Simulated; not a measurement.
# LuH3: further runs on the relaxed cell, part 2 of 4

The task, for LuH3: relax it again with other functionals.

DFT PBE, scalar-relativistic, plane waves, PAW. The steps go on from the part before. Steps at another level of theory say so in their titles or inputs.

### Step 3. Relaxing with PBE+D3(BJ)

Input file input.yaml:

```yaml
crystal:
  lattice:
    - [0.0, 2.5035825193, 2.5035825193]
    - [2.5035825193, 0.0, 2.5035825193]
    - [2.5035825193, 2.5035825193, 0.0]
  atoms:
    - { symbol: Lu, position: [0.0, 0.0, 0.0] }
    - { symbol: H, position: [0.75, 0.75, 0.75] }
    - { symbol: H, position: [0.25, 0.25, 0.25] }
    - { symbol: H, position: [0.5, 0.5, 0.5] }
basis:
  ecutwfc: 420
kpoints:
  mp_grid: { grid: [14, 14, 14] }
hamiltonian:
  xc: pbe
  dispersion: d3bj
scf:
  occupations: { method: gaussian, width: 0.1 }
output:
  forces: true
  stress: true
  eigenvalues: true
relax:
  adjacent_minimum: "off"
  f_tol: 0.005
  max_steps: 50
  cell: { stress_tol: 0.05 }
```

Run with:

```console
$ dft run input.yaml --threads 1 --pin off --max-ram 2560MiB --backend cpu --events-out ev --progress --plain --runs-dir out
```

Output:

```text
Warning: RAYON_NUM_THREADS=1 ignored (pool sized by the plan → 1); use --threads N
Engine: dft, x86_64-unknown-linux-gnu
Pseudopotentials: kind: paw
Pseudopotential: Lu, paw, valence charge 25, recommended cutoff 420 eV (normal), Lu.paw
Pseudopotential: H, paw, valence charge 1, recommended cutoff 420 eV (normal), H.paw
Functional definition: PBE
  parameter kappa = 0.804
  parameter beta = 0.06672455060314922
  exchange = pbe_x(kappa = kappa, mu = beta*pi^2/3)
  correlation = pbe_c(beta = beta)
Crystal: 4 atoms, lattice volume = 31.385 Å³
Basis set: ecut = 420 eV, 609 PW (Γ), exchange–correlation on 48×48×48 points (8 copies of the dense FFT grid, shifted against one another)
Bands: 18, of which v1, the nominal top of the filled ones, is band 14 counted from 1 (13 counted from 0)
Symmetry: 48 space group operations
Space group: Fm-3m (ITA 225), of the structure as read, at distance tolerance 3.2e-5 Å
k-points: 104 of 2744
Non-local potential: Lu, projectors of the file, l = 0: 3, l = 1: 2, l = 2: 2, l = 3: 3
Non-local potential: H, projectors of the file, l = 0: 2, l = 1: 1
PAW form: soft (Blöchl's): semilocal exchange-correlation on the pseudo side does not see the compensation charge
PAW one-centre angular grid: Lu, 590 points (default); XC on 64 Gauss nodes
PAW one-centre angular grid: H, 110 points (default); XC on 64 Gauss nodes
Initial density: superposition of atomic densities (neutral atoms: chi_scale 0, normalization atom), corrected by the library's trained network
Initial wavefunctions: pseudopotential atomic-orbital guess
Functional: x = pbe(κ = 0.804, μ = 0.2195149727645171), c = pbe(β = 0.06672455060314922)
SCF iter   1: F=—  HF=-14782.666157 eV  |F-HF|=—  |Δ(HF+E_count)|=         —  Δρ=2.67e-3  dr2=2.04e-3  ethr=1.77e-3  ⟨swp⟩=5.2  Hψ=10651  notcnv=0
preconditioner: auto → Kerker (q_TF=auto, 2.677 Å⁻¹)  [metal: Δε(μ)=0.055 eV  Ē_g=14.082 eV  σ=0.100 eV  W_gap=0.30  n_scr=14 (ndim 8)  ℏωp=33.8 eV  f_vac=0.000  D(μ)=0.36/eV (n_scr^D=0)]
SCF iter   2: F=—  HF=-14782.663371 eV  |F-HF|=—  |Δ(HF+E_count)|=   2.79e-3  Δρ=1.52e-3  dr2=7.60e-4  ethr=7.29e-6  ⟨swp⟩=2.9  Hψ=4726  notcnv=0
SCF iter   3: F=—  HF=-14782.663356 eV  |F-HF|=—  |Δ(HF+E_count)|=   1.42e-5  Δρ=8.06e-4  dr2=1.18e-4  ethr=2.72e-6  ⟨swp⟩=2.2  Hψ=3578  notcnv=0
SCF iter   4: F=—  HF=-14782.663153 eV  |F-HF|=—  |Δ(HF+E_count)|=   2.04e-4  Δρ=2.73e-4  dr2=1.13e-5  ethr=4.22e-7  ⟨swp⟩=3.4  Hψ=4291  notcnv=0
SCF iter   5: F=—  HF=-14782.663172 eV  |F-HF|=—  |Δ(HF+E_count)|=   1.95e-5  Δρ=7.91e-5  dr2=1.24e-6  ethr=4.05e-8  ⟨swp⟩=2.9  Hψ=4148  notcnv=0
SCF iter   6: F=—  HF=-14782.663169 eV  |F-HF|=—  |Δ(HF+E_count)|=   3.17e-6  Δρ=2.06e-5  dr2=4.36e-8  ethr=3.57e-10  ⟨swp⟩=7.7  Hψ=14732  notcnv=0
SCF iter   7: F=-14782.663169 eV  HF=-14782.663169 eV  |F-HF|=2.32e-8  |Δ(HF+E_count)|=   4.91e-8  Δρ=2.84e-6  dr2=1.26e-9  ethr=1.56e-10  ⟨swp⟩=5.9  Hψ=8853  notcnv=0
SCF 1 converged in 7 iterations: F = -14782.663169 eV  dr2 = 1.26e-9
relax step   1: F+E_penalty+E_count = -14782.66316879 eV  Δ(F+E_penalty+E_count) = +0.000e0 eV  max|allowed force component| = 2.349e-19 eV/Å  Δτ_max = 0.0000 Å  P = -3.792 GPa  Ω = 31.385 Å³  (7 SCF iters, dr2 threshold 1.00e-7 eV, accepted)
Crystal: 4 atoms, lattice volume = 28.482 Å³
Basis set: ecut = 420 eV, 537 PW (Γ), exchange–correlation on 48×48×48 points (8 copies of the dense FFT grid, shifted against one another)
Initial density: handed on by an earlier stage of this run
Initial wavefunctions: those handed on with the density
iter 1 solved again at ethr=9.90e-5 eV; its pass at ethr=3.10e-3 eV (dr2=2.77e-2 eV) is discarded
SCF iter   1: F=—  HF=-14782.652914 eV  |F-HF|=—  |Δ(HF+E_count)|=         —  Δρ=1.16e-2  dr2=2.74e-2  ethr=9.90e-5  ⟨swp⟩=2.0  Hψ=15438  notcnv=0
preconditioner: auto → Kerker (q_TF=auto, 2.721 Å⁻¹)  [metal: Δε(μ)=0.022 eV  Ē_g=14.161 eV  σ=0.100 eV  W_gap=0.12  n_scr=14 (ndim 8)  ℏωp=35.5 eV  f_vac=0.000  D(μ)=0.43/eV (n_scr^D=0)]
SCF iter   2: F=—  HF=-14782.646249 eV  |F-HF|=—  |Δ(HF+E_count)|=   6.66e-3  Δρ=4.70e-3  dr2=5.00e-3  ethr=9.80e-5  ⟨swp⟩=3.9  Hψ=4690  notcnv=0
SCF iter   3: F=—  HF=-14782.643708 eV  |F-HF|=—  |Δ(HF+E_count)|=   2.54e-3  Δρ=3.82e-3  dr2=3.42e-3  ethr=1.79e-5  ⟨swp⟩=2.9  Hψ=4778  notcnv=0
SCF iter   4: F=—  HF=-14782.642496 eV  |F-HF|=—  |Δ(HF+E_count)|=   1.21e-3  Δρ=8.95e-4  dr2=1.31e-4  ethr=1.22e-5  ⟨swp⟩=2.4  Hψ=3547  notcnv=0
SCF iter   5: F=—  HF=-14782.642576 eV  |F-HF|=—  |Δ(HF+E_count)|=   7.97e-5  Δρ=4.67e-4  dr2=2.57e-5  ethr=4.68e-7  ⟨swp⟩=3.1  Hψ=3567  notcnv=0
SCF iter   6: F=—  HF=-14782.642620 eV  |F-HF|=—  |Δ(HF+E_count)|=   4.46e-5  Δρ=1.31e-4  dr2=2.48e-6  ethr=9.17e-8  ⟨swp⟩=2.6  Hψ=3287  notcnv=0
SCF iter   7: F=-14782.642624 eV  HF=-14782.642624 eV  |F-HF|=2.44e-8  |Δ(HF+E_count)|=   3.91e-6  Δρ=2.44e-5  dr2=8.60e-8  ethr=1.43e-9  ⟨swp⟩=9.9  Hψ=13268  notcnv=0
SCF 2 converged in 7 iterations: F = -14782.642624 eV  dr2 = 8.60e-8
relax step   2: F+E_penalty+E_count = -14782.64262415 eV  Δ(F+E_penalty+E_count) = +2.054e-2 eV  max|allowed force component| = 4.481e-18 eV/Å  Δτ_max = 0.0000 Å  P = +7.412 GPa  Ω = 28.482 Å³  energy of the carried Pulay correction = +4.600e-3 eV  (7 SCF iters, dr2 threshold 4.00e-7 eV, rejected (line search))
Crystal: 4 atoms, lattice volume = 30.338 Å³
iter 1 solved again at ethr=5.04e-5 eV; its pass at ethr=3.10e-3 eV (dr2=1.41e-2 eV) is discarded
SCF iter   1: F=—  HF=-14782.683539 eV  |F-HF|=—  |Δ(HF+E_count)|=         —  Δρ=7.80e-3  dr2=1.38e-2  ethr=5.04e-5  ⟨swp⟩=2.1  Hψ=14080  notcnv=0
preconditioner: auto → Kerker (q_TF=auto, 2.692 Å⁻¹)  [metal: Δε(μ)=0.035 eV  Ē_g=14.287 eV  σ=0.100 eV  W_gap=0.19  n_scr=14 (ndim 8)  ℏωp=34.4 eV  f_vac=0.000  D(μ)=0.42/eV (n_scr^D=0)]
SCF iter   2: F=—  HF=-14782.680316 eV  |F-HF|=—  |Δ(HF+E_count)|=   3.22e-3  Δρ=3.15e-3  dr2=2.54e-3  ethr=4.93e-5  ⟨swp⟩=3.0  Hψ=4027  notcnv=0
SCF iter   3: F=—  HF=-14782.679022 eV  |F-HF|=—  |Δ(HF+E_count)|=   1.29e-3  Δρ=2.50e-3  dr2=1.66e-3  ethr=9.08e-6  ⟨swp⟩=2.8  Hψ=4614  notcnv=0
SCF iter   4: F=—  HF=-14782.678439 eV  |F-HF|=—  |Δ(HF+E_count)|=   5.83e-4  Δρ=5.62e-4  dr2=5.98e-5  ethr=5.92e-6  ⟨swp⟩=2.0  Hψ=3330  notcnv=0
SCF iter   5: F=—  HF=-14782.678499 eV  |F-HF|=—  |Δ(HF+E_count)|=   6.01e-5  Δρ=1.69e-4  dr2=6.05e-6  ethr=2.14e-7  ⟨swp⟩=3.4  Hψ=4233  notcnv=0
SCF iter   6: F=—  HF=-14782.678516 eV  |F-HF|=—  |Δ(HF+E_count)|=   1.68e-5  Δρ=4.62e-5  dr2=4.15e-7  ethr=2.16e-8  ⟨swp⟩=2.8  Hψ=3989  notcnv=0
SCF iter   7: F=—  HF=-14782.678516 eV  |F-HF|=—  |Δ(HF+E_count)|=   4.18e-7  Δρ=1.30e-5  dr2=3.13e-8  ethr=1.48e-9  ⟨swp⟩=3.5  Hψ=4566  notcnv=0
SCF iter   8: F=—  HF=-14782.678516 eV  |F-HF|=—  |Δ(HF+E_count)|=   1.29e-8  Δρ=1.68e-6  dr2=4.70e-10  ethr=1.12e-10  ⟨swp⟩=2.2  Hψ=3338  notcnv=0
SCF iter   9: F=-14782.678516 eV  HF=-14782.678516 eV  |F-HF|=1.46e-11  |Δ(HF+E_count)|=  5.18e-10  Δρ=4.38e-7  dr2=2.92e-11  ethr=1.00e-12  ⟨swp⟩=6.2  Hψ=12477  notcnv=0
SCF 3 converged in 9 iterations: F = -14782.678516 eV  dr2 = 2.92e-11
relax step   3: F+E_penalty+E_count = -14782.67851617 eV  Δ(F+E_penalty+E_count) = -1.535e-2 eV  max|allowed force component| = 3.253e-18 eV/Å  Δτ_max = 0.0000 Å  P = -0.323 GPa  Ω = 30.338 Å³  energy of the carried Pulay correction = +1.608e-3 eV  (9 SCF iters, accepted)
Crystal: 4 atoms, lattice volume = 30.244 Å³
iter 1 solved again at ethr=1.90e-7 eV; its pass at ethr=3.10e-3 eV (dr2=5.31e-5 eV) is discarded
SCF iter   1: F=—  HF=-14782.678748 eV  |F-HF|=—  |Δ(HF+E_count)|=         —  Δρ=3.62e-4  dr2=2.90e-5  ethr=1.90e-7  ⟨swp⟩=3.1  Hψ=12681  notcnv=0
preconditioner: auto → Kerker (q_TF=auto, 2.693 Å⁻¹)  [metal: Δε(μ)=0.046 eV  Ē_g=14.172 eV  σ=0.100 eV  W_gap=0.26  n_scr=14 (ndim 8)  ℏωp=34.4 eV  f_vac=0.000  D(μ)=0.41/eV (n_scr^D=0)]
SCF iter   2: F=—  HF=-14782.678757 eV  |F-HF|=—  |Δ(HF+E_count)|=   9.05e-6  Δρ=1.51e-4  dr2=5.73e-6  ethr=1.04e-7  ⟨swp⟩=2.9  Hψ=3626  notcnv=0
SCF iter   3: F=—  HF=-14782.678754 eV  |F-HF|=—  |Δ(HF+E_count)|=   2.45e-6  Δρ=1.15e-4  dr2=3.41e-6  ethr=2.04e-8  ⟨swp⟩=2.9  Hψ=3943  notcnv=0
SCF iter   4: F=-14782.678753 eV  HF=-14782.678753 eV  |F-HF|=1.11e-7  |Δ(HF+E_count)|=   1.28e-6  Δρ=2.70e-5  dr2=1.32e-7  ethr=9.31e-10  ⟨swp⟩=7.5  Hψ=13876  notcnv=0
SCF 4 converged in 4 iterations: F = -14782.678753 eV  dr2 = 1.32e-7
relax step   4: F+E_penalty+E_count = -14782.67875308 eV  Δ(F+E_penalty+E_count) = -2.369e-4 eV  max|allowed force component| = 2.747e-18 eV/Å  Δτ_max = 0.0000 Å  P = +0.017 GPa  Ω = 30.244 Å³  energy of the carried Pulay correction = +1.755e-3 eV  (4 SCF iters, dr2 threshold 2.61e-7 eV, accepted)
Initial wavefunctions: pseudopotential atomic-orbital guess (no wavefunctions were taken with the density)
iter 1 solved again at ethr=1.01e-8 eV; its pass at ethr=3.10e-3 eV (dr2=2.83e-6 eV) is discarded
SCF iter   1: F=—  HF=-14782.677096 eV  |F-HF|=—  |Δ(HF+E_count)|=         —  Δρ=1.38e-4  dr2=6.90e-7  ethr=1.01e-8  ⟨swp⟩=5.9  Hψ=20144  notcnv=0
preconditioner: auto → Kerker (q_TF=auto, 2.693 Å⁻¹)  [metal: Δε(μ)=0.045 eV  Ē_g=14.177 eV  σ=0.100 eV  W_gap=0.25  n_scr=14 (ndim 8)  ℏωp=34.4 eV  f_vac=0.000  D(μ)=0.41/eV (n_scr^D=0)]
SCF iter   2: F=—  HF=-14782.677117 eV  |F-HF|=—  |Δ(HF+E_count)|=   2.06e-5  Δρ=7.57e-5  dr2=2.43e-7  ethr=2.46e-9  ⟨swp⟩=2.8  Hψ=4098  notcnv=0
SCF iter   3: F=—  HF=-14782.677117 eV  |F-HF|=—  |Δ(HF+E_count)|=   5.64e-7  Δρ=4.58e-5  dr2=9.38e-8  ethr=8.68e-10  ⟨swp⟩=2.4  Hψ=3751  notcnv=0
SCF iter   4: F=—  HF=-14782.677118 eV  |F-HF|=—  |Δ(HF+E_count)|=   3.09e-7  Δρ=6.73e-6  dr2=6.75e-9  ethr=3.35e-10  ⟨swp⟩=2.2  Hψ=3255  notcnv=0
SCF iter   5: F=—  HF=-14782.677118 eV  |F-HF|=—  |Δ(HF+E_count)|=   2.46e-9  Δρ=1.42e-6  dr2=4.27e-10  ethr=2.41e-11  ⟨swp⟩=2.2  Hψ=3210  notcnv=0
SCF iter   6: F=-14782.677118 eV  HF=-14782.677118 eV  |F-HF|=3.64e-12  |Δ(HF+E_count)|=  6.18e-11  Δρ=3.96e-7  dr2=2.78e-11  ethr=1.00e-12  ⟨swp⟩=5.9  Hψ=11817  notcnv=0
SCF 5 converged in 6 iterations: F = -14782.677118 eV  dr2 = 2.78e-11
relax step   5: F+E_penalty+E_count = -14782.67711770 eV  Δ(F+E_penalty+E_count) = +1.635e-3 eV  max|allowed force component| = 2.096e-18 eV/Å  Δτ_max = 0.0000 Å  P = -0.017 GPa  Ω = 30.244 Å³  stress off target by 1.73e-2 GPa  SCF on the basis re-selected at this cell (its energy is not comparable with the rows above)  (6 SCF iters)
basis re-selected at this cell: Δ(F+E_penalty+E_count) = +1.635e-3 eV, ΔP = -0.034 GPa vs the last step (what re-selecting the basis moved, of the pressure what is left beyond the Pulay correction that the steps carried, after the strain that the cell walked since its last selection, with what the two solves' SCF thresholds leave and, on support functions, any second-order correction that the steps lacked; it is no measure of the basis error at this ecutwfc). This SCF's stress stands 1.73e-2 GPa from its target on what of the cell is left free (relax.cell.stress_tol is 5.00e-2 GPa) and its largest allowed force component is 2.10e-18 eV/Å (relax.f_tol is 5.00e-3 eV/Å): within both
SCF converged after 6 iterations
Free energy (F): -14782.677118 eV
Harris-Foulkes:  -14782.677118 eV  (|F-HF|=3.64e-12)
Internal energy: -14782.675085 eV  (E = F + TS)
E sigma→0 (E₀):  -14782.676101 eV
Entropy (-TS):   -0.002033 eV (-0.508 meV/atom)
Fermi energy:    15.853652 eV
--- Per-component energies (eV) ---
  E_band       = 39.730708
  E_kinetic    = 464.919716
  E_local      = -6555.255154  (includes V_loc(G=0)·N_el)
  E_nonlocal   = 578.641946
  E_hartree    = 2748.509770
  E_xc         = -248.530315
  E_vxc        = -297.763404  (∫ρ·V_xc dr)
  E_paw        = -7374.776656  (= ΣΔE_a)
  E_vpaw       = 352.171608  (= ΣTr[D̂ρ^β])
  E_aug_tail   = -0.003618  (compensation charges beyond the density's cutoff)
  E_ewald      = -4395.429972
  E_disp       = -0.750802  (pairwise vdW)
  E_smearing   = -0.002033  (= −TS)
  E_closure    = -0.000000  (closes the sum)
  Σ components = -14782.677118   (vs F -14782.677118, Δ=0.00e0)
--- Forces (eV/Å), atoms counted from 1 ---
  atom   1  Lu     0.00000000    -0.00000000    -0.00000000
  atom   2  H      0.00000000    -0.00000000    -0.00000000
  atom   3  H     -0.00000000     0.00000000     0.00000000
  atom   4  H      0.00000000    -0.00000000    -0.00000000
  max |Σ_I F_I| component: 1.45e-18 eV/Å
--- Stress (GPa, compression-positive) ---
       -0.017339      -0.000000       0.000000
       -0.000000      -0.017339       0.000000
       -0.000000       0.000000      -0.017339
  P = ⅓ Tr σ = -0.0173 GPa (-0.173 kbar)
--- Band table (eV; the first three rows and the last of 104) ---
  k-point 0: bands = ["-41.4437", "-11.9580", "-11.9580", "-11.9580", "3.9407", "9.4134", "9.7627", "9.7627", "9.7627", "9.8529", "9.8529", "9.8529", "14.1416", "15.9744", "15.9744", "15.9744", "16.9133", "18.8780"]
  k-point 1: bands = ["-41.4423", "-11.9870", "-11.9612", "-11.9612", "4.0709", "9.4106", "9.7573", "9.7653", "9.7653", "9.8483", "9.8483", "9.8531", "13.5166", "16.0437", "16.0437", "16.5753", "16.8995", "18.7561"]
  k-point 2: bands = ["-41.4384", "-12.0671", "-11.9704", "-11.9704", "4.4475", "9.4021", "9.7419", "9.7726", "9.7726", "9.8360", "9.8360", "9.8535", "12.5528", "16.1564", "16.2044", "16.2044", "18.2810", "18.5216"]
  k-point 103: bands = ["-41.4061", "-12.3486", "-12.2720", "-12.1444", "9.2790", "9.2994", "9.3604", "9.7642", "9.7778", "9.7793", "9.8159", "9.9528", "10.0067", "10.1837", "16.1505", "20.9632", "21.1723", "21.1935"]
--- Relaxed structure (4 steps of the walk, 3 accepted, 1 SCFs on fresh bases) ---
  F+E_penalty+E_count = -14782.67711770 eV   max|allowed force component| = 2.096e-18 eV/Å   (the final SCF, on the basis selected at the relaxed cell)
  cell:  # Å, volume = 30.2445 Å³
    - [4.4584505287836414e-35, 2.4728937697678712, 2.4728937697678712]
    - [2.4728937697678712, -4.7868631793413655e-35, 2.4728937697678712]
    - [2.4728937697678712, 2.4728937697678712, -6.060706187565261e-35]
  atoms:
    - { symbol: Lu, position: [-9.48599266918402e-36, -9.605941610399912e-37, 5.386062049716067e-36] }
    - { symbol: H, position: [0.7500000000000001, 0.7500000000000001, 0.7500000000000001] }
    - { symbol: H, position: [0.25, 0.25, 0.25] }
    - { symbol: H, position: [0.5, 0.5, 0.5] }
```

Wall time 10 s (1 thread of Intel Xeon 6975P-C (Granite Rapids), shared host); peak memory 0.39 GiB.

The steps of the relaxation:

```csv
step,E - E(step 1) (eV/cell),largest force component (eV/Å),pressure (GPa),volume (Å³)
1,0.0000,0.0000,-3.79,31.38
2,0.0205,0.0000,7.41,28.48
3,-0.0153,0.0000,-0.32,30.34
4,-0.0156,0.0000,0.02,30.24
5,-0.0139,0.0000,-0.02,30.24
```

Step 1 is the start. Step 5 repeats the geometry before it on a plane-wave basis chosen anew for that cell, so its energy need not be comparable with the rows above. Step 2 was tried and not accepted.

Lengths and angles in the start's conventional setting:

|  | before | after | change |
| --- | --- | --- | --- |
| a (Å) | 5.007 | 4.946 | -1.2 % |
| b (Å) | 5.007 | 4.946 | -1.2 % |
| c (Å) | 5.007 | 4.946 | -1.2 % |
| volume (Å³/atom) | 7.85 | 7.56 | -3.6 % |
| shortest distance (Å) | 2.168 | 2.142 | -1.2 % |
| space group (0.01 Å) | Fm-3m | Fm-3m | same |

The run keeps the 48 symmetry operations of the start, so it could not have lowered the symmetry.

(Continued in part 3 of 4.)
